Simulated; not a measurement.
# TiH5: a trial structure relaxed

The task: take a trial cell of TiH5 to zero force and stress.

Program: an electronic-structure code. Level of theory: DFT PBE, scalar-relativistic, plane waves, PAW. These are calculated values, not measurements.

## Step 1: The starting structure

Symmetry: I4/mmm, No. 139, tetragonal system. Conventional cell: a = 4.417 Å, b = 4.417 Å, c = 6.379 Å, α = 90.00°, β = 90.00°, γ = 90.00°. Ti (site symmetry 4/mmm) is surrounded by 2 H at 1.50 Å. H (site symmetry 4mm) has 1 Ti at 1.50 Å as nearest neighbours. H (site symmetry -4m2) has 4 H at 2.21 Å as nearest neighbours. H (site symmetry 4/mmm) has 2 H at 1.69 Å as nearest neighbours.

Structure file:

```
Ti H
1.0
    -2.20860    2.20860    3.18966
     2.20860   -2.20860    3.18966
     2.20860    2.20860   -3.18966
Ti H
1 5
Direct
  0.00000 0.00000 0.00000
  0.23482 0.23482 0.00000
  0.76518 0.76518 0.00000
  0.75000 0.25000 0.50000
  0.25000 0.75000 0.50000
  0.50000 0.50000 0.00000
```

Recipe of the guess: random cell by space group and Wyckoff sites (I4/mmm, No. 139). The dimensions are guesses.

## Step 2: Probe: one point on a coarse mesh

input.yaml

```yaml
crystal:
  lattice:
    - [-2.20859763, 2.20859763, 3.18965604]
    - [2.20859763, -2.20859763, 3.18965604]
    - [2.20859763, 2.20859763, -3.18965604]
  atoms:
    - { symbol: Ti, position: [0.0, 0.0, 0.0] }
    - { symbol: H, position: [0.23481596, 0.23481596, 0.0] }
    - { symbol: H, position: [0.76518404, 0.76518404, 0.0] }
    - { symbol: H, position: [0.75, 0.25, 0.5] }
    - { symbol: H, position: [0.25, 0.75, 0.5] }
    - { symbol: H, position: [0.5, 0.5, 0.0] }
basis:
  ecutwfc: 420
kpoints:
  mp_grid: { grid: [6, 6, 6] }
hamiltonian:
  xc: pbe
scf:
  occupations: { method: gaussian, width: 0.1 }
  lower_state_search: "off"
output:
  forces: true
  stress: true
  eigenvalues: true
```

On the command line:

```bash
$ dft run input.yaml --threads 1 --pin off --max-ram 2560MiB --backend cpu --events-out ev --progress --plain --runs-dir out
```

Standard output (excerpt; [...] marks lines left out):

```text
Warning: RAYON_NUM_THREADS=1 ignored (pool sized by the plan → 1); use --threads N
[...]
Pseudopotentials: kind: paw
Pseudopotential: Ti, paw, valence charge 12, recommended cutoff 420 eV (normal), Ti.paw
Pseudopotential: H, paw, valence charge 1, recommended cutoff 420 eV (normal), H.paw
Functional definition: PBE
[...]
Crystal: 6 atoms, lattice volume = 62.235 Å³
Basis set: ecut = 420 eV, 1243 PW (Γ), exchange–correlation on 60×60×60 points (8 copies of the dense FFT grid, shifted against one another)
Bands: 15, of which v1, the nominal top of the filled ones, is band 9 counted from 1 (8 counted from 0)
Symmetry: 16 space group operations
Space group: I4/mmm (ITA 139), of the structure as read, at distance tolerance 4.0e-5 Å
[...]
Fermi energy:    2.476226 eV
[...]
--- Forces (eV/Å), atoms counted from 1 ---
  atom   1  Ti     0.00000000     0.00000000     0.00000000
  atom   2  H      0.00000000    -0.00000000     4.83074884
  atom   3  H     -0.00000000    -0.00000000    -4.83074884
  atom   4  H      0.00000000     0.00000000     0.00000000
  atom   5  H      0.00000000     0.00000000     0.00000000
  atom   6  H     -0.00000000     0.00000000     0.00000000
[...]
--- Stress (GPa, compression-positive) ---
      -14.719305      -0.000000       0.000000
       -0.000000     -14.719305       0.000000
        0.000000      -0.000000       8.134362
  P = ⅓ Tr σ = -7.1014 GPa (-71.014 kbar)
--- Band table (eV; the first three rows and the last of 30) ---
  k-point 0: bands = ["-55.6502", "-31.9849", "-31.9849", "-31.8179", "-5.1764", "0.0788", "1.5879", "2.1543", "2.3361", "2.3361", "2.3705", "2.7480", "3.0558", "8.5651", "10.0755"]
[...]
```

It took 1.4 s on 1 thread of Intel Xeon Platinum 8488C (Sapphire Rapids), shared host; peak memory 0.39 GiB.

The probe gives pressure -7.1 GPa, largest force 4.83 eV/Å, gap on this mesh none (metal). A guess like this is first relaxed loosely on the coarse mesh.

## Step 3: Coarse relaxation

input.yaml: that of step 2 with these lines changed.

```diff
@@ -25 +25,6 @@
   eigenvalues: true
+relax:
+  adjacent_minimum: "off"
+  f_tol: 0.04
+  max_steps: 70
+  cell: { stress_tol: 0.4 }
```

On the command line:

```bash
$ dft run input.yaml --threads 1 --pin off --max-ram 2560MiB --backend cpu --events-out ev --progress --plain --runs-dir out
```

Standard output:

```text
Warning: RAYON_NUM_THREADS=1 ignored (pool sized by the plan → 1); use --threads N
Engine: dft, x86_64-unknown-linux-gnu
Pseudopotentials: kind: paw
Pseudopotential: Ti, paw, valence charge 12, recommended cutoff 420 eV (normal), Ti.paw
Pseudopotential: H, paw, valence charge 1, recommended cutoff 420 eV (normal), H.paw
Functional definition: PBE
  parameter kappa = 0.804
  parameter beta = 0.06672455060314922
  exchange = pbe_x(kappa = kappa, mu = beta*pi^2/3)
  correlation = pbe_c(beta = beta)
Crystal: 6 atoms, lattice volume = 62.235 Å³
Basis set: ecut = 420 eV, 1243 PW (Γ), exchange–correlation on 60×60×60 points (8 copies of the dense FFT grid, shifted against one another)
Bands: 15, of which v1, the nominal top of the filled ones, is band 9 counted from 1 (8 counted from 0)
Symmetry: 16 space group operations
Space group: I4/mmm (ITA 139), of the structure as read, at distance tolerance 4.0e-5 Å
k-points: 30 of 216
Non-local potential: Ti, projectors of the file, l = 0: 3, l = 1: 2, l = 2: 3, l = 3: 1
Non-local potential: H, projectors of the file, l = 0: 2, l = 1: 1
PAW form: soft (Blöchl's): semilocal exchange-correlation on the pseudo side does not see the compensation charge
PAW one-centre angular grid: Ti, 590 points (default); XC on 64 Gauss nodes
PAW one-centre angular grid: H, 110 points (default); XC on 64 Gauss nodes
Initial density: superposition of atomic densities (neutral atoms: chi_scale 0, normalization atom), corrected by the library's trained network
Initial wavefunctions: pseudopotential atomic-orbital guess
Functional: x = pbe(κ = 0.804, μ = 0.2195149727645171), c = pbe(β = 0.06672455060314922)
SCF iter   1: F=—  HF=-2571.173022 eV  |F-HF|=—  |Δ(HF+E_count)|=         —  Δρ=1.59e-2  dr2=1.59e-1  ethr=1.77e-3  ⟨swp⟩=4.4  Hψ=2079  notcnv=0
preconditioner: auto → Kerker (q_TF=auto, 2.198 Å⁻¹)  [metal: Δε(μ)=0.017 eV  Ē_g=4.901 eV  σ=0.100 eV  W_gap=0.10  n_scr=14 (ndim 8)  ℏωp=14.1 eV  f_vac=0.000  D(μ)=4.28/eV (n_scr^D=58)]
SCF iter   2: F=—  HF=-2571.157894 eV  |F-HF|=—  |Δ(HF+E_count)|=   1.51e-2  Δρ=8.26e-3  dr2=4.25e-2  ethr=9.37e-4  ⟨swp⟩=1.7  Hψ=720  notcnv=0
SCF iter   3: F=—  HF=-2571.153786 eV  |F-HF|=—  |Δ(HF+E_count)|=   4.11e-3  Δρ=1.29e-3  dr2=5.23e-4  ethr=2.50e-4  ⟨swp⟩=1.0  Hψ=444  notcnv=0
SCF iter   4: F=—  HF=-2571.154101 eV  |F-HF|=—  |Δ(HF+E_count)|=   3.15e-4  Δρ=4.64e-4  dr2=1.24e-4  ethr=3.07e-6  ⟨swp⟩=2.2  Hψ=574  notcnv=0
SCF iter   5: F=—  HF=-2571.154167 eV  |F-HF|=—  |Δ(HF+E_count)|=   6.63e-5  Δρ=7.36e-5  dr2=2.70e-6  ethr=7.29e-7  ⟨swp⟩=2.4  Hψ=561  notcnv=0
SCF iter   6: F=—  HF=-2571.154179 eV  |F-HF|=—  |Δ(HF+E_count)|=   1.14e-5  Δρ=2.43e-5  dr2=3.32e-7  ethr=1.59e-8  ⟨swp⟩=2.3  Hψ=578  notcnv=0
SCF iter   7: F=-2571.154179 eV  HF=-2571.154179 eV  |F-HF|=1.45e-9  |Δ(HF+E_count)|=   3.00e-7  Δρ=5.23e-6  dr2=1.78e-8  ethr=5.88e-10  ⟨swp⟩=5.5  Hψ=1777  notcnv=0
SCF 1 converged in 7 iterations: F = -2571.154179 eV  dr2 = 1.78e-8
relax step   1: F+E_penalty+E_count = -2571.15417913 eV  Δ(F+E_penalty+E_count) = +0.000e0 eV  max|allowed force component| = 4.831e0 eV/Å  Δτ_max = 0.0000 Å  P = -7.101 GPa  Ω = 62.235 Å³  (7 SCF iters, dr2 threshold 1.00e-7 eV, accepted)
Crystal: 6 atoms, lattice volume = 54.815 Å³
Basis set: ecut = 420 eV, 1063 PW (Γ), exchange–correlation on 60×60×60 points (8 copies of the dense FFT grid, shifted against one another)
Initial density: handed on by an earlier stage of this run
Initial wavefunctions: those handed on with the density
iter 1 solved again at ethr=1.36e-3 eV; its pass at ethr=3.10e-3 eV (dr2=2.32e-1 eV) is discarded
SCF iter   1: F=—  HF=-2573.105289 eV  |F-HF|=—  |Δ(HF+E_count)|=         —  Δρ=2.03e-2  dr2=2.36e-1  ethr=1.36e-3  ⟨swp⟩=1.0  Hψ=2644  notcnv=0
preconditioner: auto → Kerker (q_TF=auto, 2.245 Å⁻¹)  [metal: Δε(μ)=0.008 eV  Ē_g=5.482 eV  σ=0.100 eV  W_gap=0.04  n_scr=14 (ndim 8)  ℏωp=15.0 eV  f_vac=0.000  D(μ)=3.87/eV (n_scr^D=50)]
SCF iter   2: F=—  HF=-2573.088447 eV  |F-HF|=—  |Δ(HF+E_count)|=   1.68e-2  Δρ=1.15e-2  dr2=8.23e-2  ethr=1.36e-3  ⟨swp⟩=1.9  Hψ=499  notcnv=0
SCF iter   3: F=—  HF=-2573.079387 eV  |F-HF|=—  |Δ(HF+E_count)|=   9.06e-3  Δρ=9.63e-4  dr2=5.37e-4  ethr=4.84e-4  ⟨swp⟩=1.1  Hψ=452  notcnv=0
SCF iter   4: F=—  HF=-2573.079480 eV  |F-HF|=—  |Δ(HF+E_count)|=   9.38e-5  Δρ=3.43e-4  dr2=5.36e-5  ethr=3.16e-6  ⟨swp⟩=2.0  Hψ=571  notcnv=0
SCF iter   5: F=—  HF=-2573.079511 eV  |F-HF|=—  |Δ(HF+E_count)|=   3.06e-5  Δρ=9.97e-5  dr2=5.22e-6  ethr=3.15e-7  ⟨swp⟩=2.0  Hψ=573  notcnv=0
SCF iter   6: F=-2573.079512 eV  HF=-2573.079512 eV  |F-HF|=2.76e-7  |Δ(HF+E_count)|=   6.59e-7  Δρ=3.50e-5  dr2=4.39e-7  ethr=3.53e-9  ⟨swp⟩=5.1  Hψ=1866  notcnv=0
SCF 2 converged in 6 iterations: F = -2573.079512 eV  dr2 = 4.39e-7
relax step   2: F+E_penalty+E_count = -2573.07951191 eV  Δ(F+E_penalty+E_count) = -1.925e0 eV  max|allowed force component| = 3.057e0 eV/Å  Δτ_max = 0.1945 Å  P = -12.038 GPa  Ω = 54.815 Å³  energy of the carried Pulay correction = +7.468e-3 eV  (6 SCF iters, dr2 threshold 6.00e-7 eV, accepted)
Crystal: 6 atoms, lattice volume = 49.171 Å³
Basis set: ecut = 420 eV, 941 PW (Γ), exchange–correlation on 60×60×60 points (8 copies of the dense FFT grid, shifted against one another)
iter 1 solved again at ethr=1.21e-3 eV; its pass at ethr=3.10e-3 eV (dr2=2.05e-1 eV) is discarded
SCF iter   1: F=—  HF=-2574.490266 eV  |F-HF|=—  |Δ(HF+E_count)|=         —  Δρ=2.07e-2  dr2=2.07e-1  ethr=1.21e-3  ⟨swp⟩=1.0  Hψ=2726  notcnv=0
preconditioner: auto → Kerker (q_TF=auto, 2.286 Å⁻¹)  [metal: Δε(μ)=0.017 eV  Ē_g=6.181 eV  σ=0.100 eV  W_gap=0.09  n_scr=14 (ndim 8)  ℏωp=15.9 eV  f_vac=0.000  D(μ)=3.56/eV (n_scr^D=50)]
SCF iter   2: F=—  HF=-2574.470157 eV  |F-HF|=—  |Δ(HF+E_count)|=   2.01e-2  Δρ=1.18e-2  dr2=7.03e-2  ethr=1.21e-3  ⟨swp⟩=1.1  Hψ=454  notcnv=0
SCF iter   3: F=—  HF=-2574.460936 eV  |F-HF|=—  |Δ(HF+E_count)|=   9.22e-3  Δρ=1.27e-3  dr2=4.83e-4  ethr=4.14e-4  ⟨swp⟩=1.2  Hψ=461  notcnv=0
SCF iter   4: F=—  HF=-2574.461076 eV  |F-HF|=—  |Δ(HF+E_count)|=   1.40e-4  Δρ=4.56e-4  dr2=7.26e-5  ethr=2.84e-6  ⟨swp⟩=2.4  Hψ=680  notcnv=0
SCF iter   5: F=—  HF=-2574.461120 eV  |F-HF|=—  |Δ(HF+E_count)|=   4.48e-5  Δρ=1.41e-4  dr2=9.37e-6  ethr=4.27e-7  ⟨swp⟩=2.4  Hψ=557  notcnv=0
SCF iter   6: F=-2574.461125 eV  HF=-2574.461125 eV  |F-HF|=1.09e-7  |Δ(HF+E_count)|=   4.56e-6  Δρ=3.53e-5  dr2=5.63e-7  ethr=3.53e-9  ⟨swp⟩=3.8  Hψ=1950  notcnv=0
the search or the solves at the SCF's close seem to have found levels that the self-consistency loop had missed (the run counts 1). By its estimate they hold under 1e-12 electrons; where the run keeps them, the occupations were computed again with them
SCF 3 converged in 6 iterations: F = -2574.461125 eV  dr2 = 5.63e-7
relax step   3: F+E_penalty+E_count = -2574.46112500 eV  Δ(F+E_penalty+E_count) = -1.382e0 eV  max|allowed force component| = 2.649e0 eV/Å  Δτ_max = 0.1712 Å  P = -13.235 GPa  Ω = 49.171 Å³  energy of the carried Pulay correction = +1.382e-2 eV  (6 SCF iters, dr2 threshold 6.00e-7 eV, accepted)
[... 11 lines left out ...]
relax step   4: F+E_penalty+E_count = -2575.52497092 eV  Δ(F+E_penalty+E_count) = -1.064e0 eV  max|allowed force component| = 1.453e0 eV/Å  Δτ_max = 0.1666 Å  P = -11.260 GPa  Ω = 44.984 Å³  energy of the carried Pulay correction = +1.896e-2 eV  (6 SCF iters, dr2 threshold 6.00e-7 eV, accepted)
[... 12 lines left out ...]
relax step   5: F+E_penalty+E_count = -2575.91884769 eV  Δ(F+E_penalty+E_count) = -3.939e-1 eV  max|allowed force component| = 8.346e-1 eV/Å  Δτ_max = 0.0392 Å  P = -6.738 GPa  Ω = 39.233 Å³  energy of the carried Pulay correction = +2.672e-2 eV  (6 SCF iters, dr2 threshold 6.00e-7 eV, accepted)
[... 12 lines left out ...]
relax step   6: F+E_penalty+E_count = -2576.05028928 eV  Δ(F+E_penalty+E_count) = -1.314e-1 eV  max|allowed force component| = 1.863e-1 eV/Å  Δτ_max = 0.0468 Å  P = +1.942 GPa  Ω = 34.040 Å³  energy of the carried Pulay correction = +3.450e-2 eV  (6 SCF iters, dr2 threshold 6.00e-7 eV, accepted)
[... 11 lines left out ...]
relax step   7: F+E_penalty+E_count = -2576.05776339 eV  Δ(F+E_penalty+E_count) = -7.474e-3 eV  max|allowed force component| = 9.107e-3 eV/Å  Δτ_max = 0.0069 Å  P = +0.136 GPa  Ω = 34.392 Å³  energy of the carried Pulay correction = +3.395e-2 eV  (6 SCF iters, dr2 threshold 6.00e-7 eV, accepted)
[... 12 lines left out ...]
relax step   8: F+E_penalty+E_count = -2576.05795418 eV  Δ(F+E_penalty+E_count) = -1.908e-4 eV  max|allowed force component| = 4.295e-3 eV/Å  Δτ_max = 0.0011 Å  P = -0.004 GPa  Ω = 34.356 Å³  energy of the carried Pulay correction = +3.401e-2 eV  (6 SCF iters, dr2 threshold 6.00e-7 eV, accepted)
Basis set: ecut = 420 eV, 661 PW (Γ), exchange–correlation on 50×50×50 points (8 copies of the dense FFT grid, shifted against one another)
Initial wavefunctions: pseudopotential atomic-orbital guess (no wavefunctions were taken with the density)
iter 1 solved again at ethr=2.21e-7 eV; its pass at ethr=3.10e-3 eV (dr2=3.75e-5 eV) is discarded
SCF iter   1: F=—  HF=-2576.045622 eV  |F-HF|=—  |Δ(HF+E_count)|=         —  Δρ=9.92e-4  dr2=3.57e-5  ethr=2.21e-7  ⟨swp⟩=2.0  Hψ=3014  notcnv=0
preconditioner: auto → Kerker (q_TF=auto, 2.426 Å⁻¹)  [metal: Δε(μ)=0.064 eV  Ē_g=8.247 eV  σ=0.100 eV  W_gap=0.35  n_scr=10 (ndim 8)  ℏωp=19.0 eV  f_vac=0.000  D(μ)=2.62/eV (n_scr^D=26)]
SCF iter   2: F=—  HF=-2576.045781 eV  |F-HF|=—  |Δ(HF+E_count)|=   1.58e-4  Δρ=5.28e-4  dr2=1.03e-5  ethr=2.10e-7  ⟨swp⟩=2.1  Hψ=550  notcnv=0
SCF iter   3: F=—  HF=-2576.045839 eV  |F-HF|=—  |Δ(HF+E_count)|=   5.87e-5  Δρ=1.14e-5  dr2=5.20e-8  ethr=6.06e-8  ⟨swp⟩=2.0  Hψ=577  notcnv=0
SCF iter   4: F=—  HF=-2576.045842 eV  |F-HF|=—  |Δ(HF+E_count)|=   2.73e-6  Δρ=4.67e-6  dr2=8.53e-9  ethr=3.06e-10  ⟨swp⟩=2.4  Hψ=609  notcnv=0
iter 5 did not close the SCF: its close was put off for the readings that it lacked (scf_convergence_deferred on its scf_iter line)
SCF iter   5: F=-2576.045842 eV  HF=-2576.045842 eV  |F-HF|=6.18e-11  |Δ(HF+E_count)|=  4.44e-10  Δρ=5.47e-7  dr2=4.58e-11  ethr=5.02e-11  ⟨swp⟩=2.3  Hψ=569  notcnv=0
SCF iter   6: F=-2576.045842 eV  HF=-2576.045842 eV  |F-HF|=1.82e-12  |Δ(HF+E_count)|=  7.82e-11  Δρ=1.37e-7  dr2=2.91e-12  ethr=1.00e-12  ⟨swp⟩=1.9  Hψ=1162  notcnv=0
SCF 9 converged in 6 iterations: F = -2576.045842 eV  dr2 = 2.91e-12
relax step   9: F+E_penalty+E_count = -2576.04584220 eV  Δ(F+E_penalty+E_count) = +1.211e-2 eV  max|allowed force component| = 1.334e-2 eV/Å  Δτ_max = 0.0000 Å  P = -0.192 GPa  Ω = 34.356 Å³  stress off target by 2.15e-1 GPa  SCF on the basis re-selected at this cell (its energy is not comparable with the rows above)  (6 SCF iters)
basis re-selected at this cell: Δ(F+E_penalty+E_count) = +1.211e-2 eV, ΔP = -0.187 GPa vs the last step (what re-selecting the basis moved, of the pressure what is left beyond the Pulay correction that the steps carried, after the strain that the cell walked since its last selection, with what the two solves' SCF thresholds leave and, on support functions, any second-order correction that the steps lacked; it is no measure of the basis error at this ecutwfc). The dense FFT grid was sized anew with the basis: this SCF ran on 25×25×25 points, the steps before it on 30×30×30, so part of this shift can come from that change (see relax.cell in the input reference). This SCF's stress stands 2.15e-1 GPa from its target on what of the cell is left free (relax.cell.stress_tol is 4.00e-1 GPa) and its largest allowed force component is 1.33e-2 eV/Å (relax.f_tol is 4.00e-2 eV/Å): within both
SCF converged after 6 iterations
Free energy (F): -2576.045842 eV
Harris-Foulkes:  -2576.045842 eV  (|F-HF|=1.82e-12)
Internal energy: -2576.032712 eV  (E = F + TS)
E sigma→0 (E₀):  -2576.039277 eV
Entropy (-TS):   -0.013130 eV (-2.188 meV/atom)
Fermi energy:    8.764201 eV
--- Per-component energies (eV) ---
  E_band       = -219.857603
  E_kinetic    = 342.031286
  E_local      = -1049.540555  (includes V_loc(G=0)·N_el)
  E_nonlocal   = 17.369990
  E_hartree    = 412.856718
  E_xc         = -142.752625
  E_vxc        = -180.672084  (∫ρ·V_xc dr)
  E_paw        = -1050.658321  (= ΣΔE_a)
  E_vpaw       = -174.753483  (= ΣTr[D̂ρ^β])
  E_aug_tail   = -0.006211  (compensation charges beyond the density's cutoff)
  E_ewald      = -1105.332996
  E_smearing   = -0.013130  (= −TS)
  E_closure    = -0.000000  (closes the sum)
  Σ components = -2576.045842   (vs F -2576.045842, Δ=0.00e0)
--- Forces (eV/Å), atoms counted from 1 ---
  atom   1  Ti    -0.00000000     0.00000000    -0.00000000
  atom   2  H      0.00000000     0.00000000    -0.01334067
  atom   3  H      0.00000000     0.00000000     0.01334067
  atom   4  H      0.00000000     0.00000000     0.00000000
  atom   5  H      0.00000000     0.00000000     0.00000000
  atom   6  H      0.00000000     0.00000000     0.00000000
  max |Σ_I F_I| component: 3.47e-18 eV/Å
--- Stress (GPa, compression-positive) ---
       -0.180111       0.000000      -0.000000
        0.000000      -0.180111       0.000000
       -0.000000      -0.000000      -0.215183
  P = ⅓ Tr σ = -0.1918 GPa (-1.918 kbar)
--- Band table (eV; the first three rows and the last of 30) ---
  k-point 0: bands = ["-49.0912", "-25.3713", "-25.3713", "-25.2834", "-4.3868", "6.5683", "7.5682", "7.8031", "8.0442", "8.0442", "8.0719", "8.1874", "9.1911", "17.6454", "17.6454"]
  k-point 1: bands = ["-49.0888", "-25.3908", "-25.3792", "-25.2908", "-3.8894", "5.5765", "5.5899", "6.4796", "8.2979", "8.4307", "9.1106", "9.2558", "10.4827", "16.1314", "17.9407"]
  k-point 2: bands = ["-49.0838", "-25.4279", "-25.3952", "-25.3057", "-2.7205", "3.8017", "4.0294", "5.8039", "8.7865", "9.0219", "9.7679", "9.7724", "12.2799", "13.5894", "14.0547"]
  k-point 29: bands = ["-49.0823", "-25.3954", "-25.3954", "-25.3663", "-1.6809", "0.7358", "3.9388", "9.6362", "9.7391", "9.7391", "10.0092", "10.6289", "11.9995", "11.9995", "12.7210"]
--- Relaxed structure (8 steps of the walk, 8 accepted, 1 SCFs on fresh bases) ---
  F+E_penalty+E_count = -2576.04584220 eV   max|allowed force component| = 1.334e-2 eV/Å   (the final SCF, on the basis selected at the relaxed cell)
  cell:  # Å, volume = 34.3558 Å³
    - [-1.8003970647703385, 1.8003970647703385, 2.6497438993412956]
    - [1.8003970647703385, -1.8003970647703385, 2.6497438993412956]
    - [1.8003970647703385, 1.8003970647703385, -2.6497438993412956]
  atoms:
    - { symbol: Ti, position: [-1.812863679993952e-19, -1.812863679993952e-19, 2.918425370676903e-37] }
    - { symbol: H, position: [0.3308141253178104, 0.3308141253178104, -2.5866969332782925e-36] }
    - { symbol: H, position: [0.6691858746821895, 0.6691858746821895, -1.5219233151514342e-35] }
    - { symbol: H, position: [0.75, 0.24999999999999997, 0.5] }
    - { symbol: H, position: [0.24999999999999997, 0.75, 0.5] }
    - { symbol: H, position: [0.49999999999999994, 0.49999999999999994, -1.2653895644191842e-35] }
```

Wall time 15 s (1 thread of Intel Xeon Platinum 8488C (Sapphire Rapids), shared host); peak memory 0.4 GiB.

Relaxation path:

```
step  energy from step 1 (eV/cell)  largest force component (eV/Å)  pressure (GPa)  volume (Å³)
   1                        0.0000                          4.8307           -7.10        62.24
   2                       -1.9253                          3.0572          -12.04        54.81
   3                       -3.3069                          2.6494          -13.23        49.17
   4                       -4.3708                          1.4527          -11.26        44.98
   5                       -4.7647                          0.8346           -6.74        39.23
   6                       -4.8961                          0.1863            1.94        34.04
   7                       -4.9036                          0.0091            0.14        34.39
   8                       -4.9038                          0.0043            0.00        34.36
   9                       -4.8917                          0.0133           -0.19        34.36
```

Step 1 is the start. Step 9 repeats the geometry before it on a plane-wave basis chosen anew for that cell, so its energy need not be comparable with the rows above.

Lengths and angles in the start's conventional setting:

|  | before | after | change |
| --- | --- | --- | --- |
| a (Å) | 4.417 | 3.601 | -18.5 % |
| b (Å) | 4.417 | 3.601 | -18.5 % |
| c (Å) | 6.379 | 5.299 | -16.9 % |
| volume (Å³/atom) | 10.37 | 5.73 | -44.8 % |
| shortest distance (Å) | 1.498 | 0.897 | -40.1 % |
| space group (0.01 Å) | I4/mmm | I4/mmm | same |

Forces and stress were held to the start's 16 operations: a distortion of lower symmetry was not tested.

(Continued in part 2 of 3.)
